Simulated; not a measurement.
# F₃H₄NSi: search for a transition state

Wanted: the transition state of a four-centre ligand exchange (form Si1–N7, H2–H6 and break Si1–H2, H6–N7). The guess is relaxed with those distances held, a saddle search follows, and vibrations and two downhill relaxations check it.

The runs use an electronic-structure code, Gaussian basis; PBE0-D4, def2-SVP first, then def2-TZVP.

31 further runs of the same task are left out: 31 set aside as unsound or not needed.

## Step 1: The starting structure

The guess: 9 atoms, charge 0, spin multiplicity 1.

Atoms are counted from 1 here; the program's logs count them from 0.

Bond lengths: Si1–F3 1.586 Å, Si1–F4 1.586 Å, Si1–F5 1.599 Å, N7–H8 1.014 Å, N7–H9 1.013 Å. Angles: F3–Si1–F4 117.4°, F3–Si1–F5 98.5°, F4–Si1–F5 98.7°, H8–N7–H9 106.6°.

As a file:

```xyz
9
F3H4NSi
Si   -0.7747   -0.4478   -0.1305
H     0.7776   -1.2334    0.5683
F    -0.8472   -1.5155   -1.3017
F    -1.5942   -0.7581    1.1911
F    -1.7418    0.6593   -0.7605
H     1.2686   -0.3814    0.5010
N     0.9001    0.8362    0.0577
H     0.7647    1.6195    0.6875
H     1.2470    1.2212   -0.8129
```

Distances that are to change: Si1–N7 2.12 Å, H2–H6 0.99 Å, Si1–H2 1.87 Å, H6–N7 1.35 Å.

## Step 2: Relaxing the guess with the reacting distances held

hold/in.yaml reads:

```yaml
crystal:
  periodic: [false, false, false]
  atoms:
    - {symbol: Si, position_ang: [-0.774700, -0.447800, -0.130500]}
    - {symbol: H, position_ang: [0.777600, -1.233400, 0.568300]}
    - {symbol: F, position_ang: [-0.847200, -1.515500, -1.301700]}
    - {symbol: F, position_ang: [-1.594200, -0.758100, 1.191100]}
    - {symbol: F, position_ang: [-1.741800, 0.659300, -0.760500]}
    - {symbol: H, position_ang: [1.268600, -0.381400, 0.501000]}
    - {symbol: N, position_ang: [0.900100, 0.836200, 0.057700]}
    - {symbol: H, position_ang: [0.764700, 1.619500, 0.687500]}
    - {symbol: H, position_ang: [1.247000, 1.221200, -0.812900]}
basis:
  gaussian: {orbitals: def2-SVP}
hamiltonian: {xc: pbe0, dispersion: d4}
relax: {f_tol: 0.08, max_steps: 120, escape_saddle: false, constraints: [{distance: [0, 6]}, {distance: [1, 5]}, {distance: [0, 1]}, {distance: [5, 6]}]}
```

The command line of these runs was not kept.

After this run come: Saddle search in the small basis; Saddle search in triple zeta; Vibrations at the point found; Relaxing after a step of 0.30 Å one way along the mode; Relaxing after a step of 0.30 Å the other way along the mode.

Q: Predict the outcome of this session. Wanted: imaginary mode; barrier from the start side; barrier from the end side; energy of the step; pairs that change; zero-point energy at the saddle.

As calculated:

```
                       quantity                                                        value
                 imaginary mode                                                   1442i cm⁻¹
    barrier from the start side                                                     1.811 eV
      barrier from the end side                                                     2.020 eV
             energy of the step                                                    -0.210 eV
              pairs that change  Si1–N7 tightened, H2–H6 formed, Si1–H2 broken, H6–N7 broken
zero-point energy at the saddle                                                     1.377 eV
```

What this shows: One imaginary mode, 1442i cm⁻¹, makes this a first-order saddle. The two relaxations end on the structures that were planned. At PBE0-D4/def2-TZVP the electronic barrier is 1.811 eV, about 70 kT at 298 K, and the step runs 0.210 eV downhill. With so stiff a mode tunnelling counts: Wigner's rough correction is a factor of 3.0 at 298 K. These are plain relaxations, not an intrinsic reaction coordinate. The ends are the nearest minima, not always the lowest complexes.

Time and hardware: 135 of the runs behind this (inputs of 2 to 9 atoms) took 0.1 s to 2.1 min of wall time each (median 1.9 s), on 4 threads (processor not recorded). For example: PBE0-D4/def2-TZVP relaxation (4 runs, 2 to 7 atoms), 0.2 to 12 s each; PBE0-D4/def2-SVP (9 atoms), 6 s; PBE0-D4/def2-TZVP vibrational analysis (7 runs, 2 to 9 atoms), 0.25 to 88 s each; PBE0-D4/def2-TZVP (2 runs, 9 atoms), 62 to 85 s each. This isn't a like-for-like benchmark. The program was a development build.
